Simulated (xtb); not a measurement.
# GFN2-xTB run of C2H9BNP (SMILES CNB(C)P)

What is the vertical singlet–triplet gap of C2H9BNP at GFN2-xTB? 

Program for the calculation: xtb 6.7.1.

17 further runs of the same task are left out: 17 set aside as unsound or not needed.

## (1) Starting point

The species is C2H9BNP (14 atoms), meant as a singlet with charge 0. SMILES: `CNB(C)P`. The coordinates come from a GFN2-xTB relaxation. This is one conformer, not always the lowest.

Bond lengths: C1–N2 1.445 Å, N2–B3 1.381 Å, B3–C4 1.587 Å, B3–P5 1.931 Å, C1–H6 1.093 Å, C1–H7 1.090 Å, C1–H8 1.094 Å, N2–H9 1.011 Å, C4–H10 1.090 Å, C4–H11 1.089 Å, C4–H12 1.090 Å, P5–H13 1.382 Å, P5–H14 1.386 Å. Some angles: C1–N2–B3 128.3°, N2–B3–C4 120.0°, N2–B3–P5 119.7°, C4–B3–P5 120.2°, C1–N2–H9 112.0°, B3–N2–H9 119.7°, N2–C1–H6 110.6°, N2–C1–H7 109.2°, N2–C1–H8 111.0°, B3–C4–H10 111.4°.

## (2) Energy and forces at GFN2-xTB

input.inp

```
$chrg 0
$spin 0
$end
```

in.coord

```
$coord angs
    -1.6053000     0.8705900     1.0190200  C
    -0.2390700     0.8093000     0.5509500  N
     0.3306800    -0.1061700    -0.3116000  B
     1.8501300     0.0471100    -0.7424700  C
    -0.7532500    -1.5188200    -1.0582700  P
    -2.0383000     1.8521300     0.8120300  H
    -2.1955100     0.1137000     0.5025100  H
    -1.6594700     0.6865100     2.0962200  H
     0.3265300     1.5546100     0.9346900  H
     2.4417000    -0.8116300    -0.4266100  H
     2.3234700     0.9375500    -0.3316700  H
     1.9415200     0.0964400    -1.8271700  H
     0.2896800    -2.3740100    -1.3616900  H
    -1.0128100    -2.1573200     0.1440600  H
$end
```

On the command line:

```bash
$ xtb --grad --input input.inp -- in.coord > run.log
```

Output:

```text
* xtb version 6.7.1
[...]
          :  # basis functions                  35          :
[...]
          :  # electrons                        30          :
[...]
          :  Hamiltonian                  GFN2-xTB          :
[...]
          :  net charge                          0          :
          :  unpaired electrons                  0          :
[...]
   *** convergence criteria satisfied after 12 iterations ***
[...]
         ::                     SUMMARY                     ::
         :::::::::::::::::::::::::::::::::::::::::::::::::::::
         :: total energy             -15.555541255090 Eh    ::
         :: gradient norm              0.000716234580 Eh/a0 ::
         :: HOMO-LUMO gap              4.497145969480 eV    ::
         ::.................................................::
         :: SCC energy               -15.748047424278 Eh    ::
         :: -> isotropic ES            0.031424038363 Eh    ::
         :: -> anisotropic ES          0.004285007321 Eh    ::
         :: -> anisotropic XC          0.009307414972 Eh    ::
         :: -> dispersion             -0.007870486409 Eh    ::
         :: repulsion energy           0.192506169189 Eh    ::
         :: add. restraining           0.000000000000 Eh    ::
         :: total charge              -0.000000000000 e     ::
         :::::::::::::::::::::::::::::::::::::::::::::::::::::
[...]
        15        2.0000           -0.3596047              -9.7853 (HOMO)
        16                         -0.1943377              -5.2882 (LUMO)
[...]
     #   Z          covCN         q      C6AA      α(0)
     1   6 C        3.684    -0.037    21.451     6.632
     2   7 N        2.626    -0.232    26.098     7.587
     3   5 B        2.692     0.263    17.573     7.038
     4   6 C        3.677    -0.190    24.488     7.089
     5  15 P        2.929    -0.266   172.684    23.610
     6   1 H        0.924     0.043     2.412     2.429
     7   1 H        0.925     0.065     2.136     2.286
     8   1 H        0.924     0.040     2.443     2.444
     9   1 H        0.860     0.154     1.373     1.835
    10   1 H        0.925     0.036     2.509     2.477
    11   1 H        0.925     0.017     2.772     2.604
    12   1 H        0.925     0.036     2.496     2.471
    13   1 H        0.977     0.040     2.441     2.442
    14   1 H        0.977     0.030     2.578     2.509
[...]
molecular dipole:
                 x           y           z       tot (Debye)
 q only:       -0.033       0.626       0.629
   full:        0.321       0.744       0.883       3.047
molecular quadrupole (traceless):
[...]
          | TOTAL ENERGY              -15.555541255090 Eh   |
          | GRADIENT NORM               0.000716234580 Eh/α |
          | HOMO-LUMO GAP               4.497145969480 eV   |
           -------------------------------------------------
[...]
```

Standard error:

```text
normal termination of xtb
```

Wall time 0.047 s (1 thread of Intel Xeon Platinum 8259CL at 2.50GHz (Skylake/Cascade Lake), shared host).

## (3) The triplet, same level

in.coord is that of step 2.

On the command line:

```bash
$ xtb in.coord --chrg 0 -u 2 --grad --json | tee out.txt
```

Output, shortened:

```text
* xtb version 6.7.1
[...]
          :  # basis functions                  35          :
[...]
          :  # electrons                        30          :
[...]
          :  Hamiltonian                  GFN2-xTB          :
[...]
          :  net charge                          0          :
          :  unpaired electrons                  2          :
[...]
   *** convergence criteria satisfied after 20 iterations ***
[...]
         ::                     SUMMARY                     ::
         :::::::::::::::::::::::::::::::::::::::::::::::::::::
         :: total energy             -15.379355123558 Eh    ::
         :: gradient norm              0.089217349374 Eh/a0 ::
         :: HOMO-LUMO gap              0.298497129225 eV    ::
         ::.................................................::
         :: SCC energy               -15.571861292747 Eh    ::
         :: -> isotropic ES            0.033629522168 Eh    ::
         :: -> anisotropic ES          0.002593102770 Eh    ::
         :: -> anisotropic XC          0.008763161756 Eh    ::
         :: -> dispersion             -0.007853880418 Eh    ::
         :: repulsion energy           0.192506169189 Eh    ::
         :: add. restraining           0.000000000000 Eh    ::
         :: total charge              -0.000000000000 e     ::
         :::::::::::::::::::::::::::::::::::::::::::::::::::::
[...]
        16        0.9969           -0.1873626              -5.0984 (HOMO)
        17        0.0031           -0.1763930              -4.7999 (LUMO)
[...]
molecular dipole:
                 x           y           z       tot (Debye)
 q only:        0.044       0.495       0.518
   full:        0.227       0.472       0.640       2.100
molecular quadrupole (traceless):
[...]
          | TOTAL ENERGY              -15.379355123558 Eh   |
          | GRADIENT NORM               0.089217349374 Eh/α |
          | HOMO-LUMO GAP               0.298497129225 eV   |
           -------------------------------------------------
[...]
```

Standard error:

```text
normal termination of xtb
```

Wall time 0.076 s (1 thread of Intel Xeon Platinum 8259CL at 2.50GHz (Skylake/Cascade Lake), shared host).

## (4) What came out

At GFN2-xTB:

| quantity | value |
| --- | --- |
| singlet: total energy | -15.55554 Eh |
| singlet: dipole moment | 3.05 D |
| singlet: HOMO energy | -9.79 eV |
| singlet: LUMO energy | -5.29 eV |
| singlet: HOMO–LUMO gap | 4.50 eV |
| singlet: dispersion energy | -20.66 kJ/mol |
| singlet: largest force on an atom | 0.023 eV/Å |
| singlet: mean polarisability (D4 model) | 73.5 bohr³ |
| triplet: total energy | -15.37936 Eh |
| triplet: dipole moment | 2.10 D |
| triplet: HOMO energy (partly filled) | -5.10 eV |
| triplet: LUMO energy | -4.80 eV |
| triplet: dispersion energy | -20.62 kJ/mol |
| triplet: largest force on an atom | 2.553 eV/Å |
| triplet: mean polarisability (D4 model) | 73.4 bohr³ |
| vertical energy of the triplet above the singlet | 4.794 eV |

**Reading.** The method runs without spin polarisation, so open shells lack the exchange term that lowers high spin: such gaps come out too high and can have the wrong sign. At this shape the triplet lies 4.79 eV (111 kcal/mol) above the singlet. Mulliken charges (singlet) run from -0.27 on P5 to +0.26 on B3.
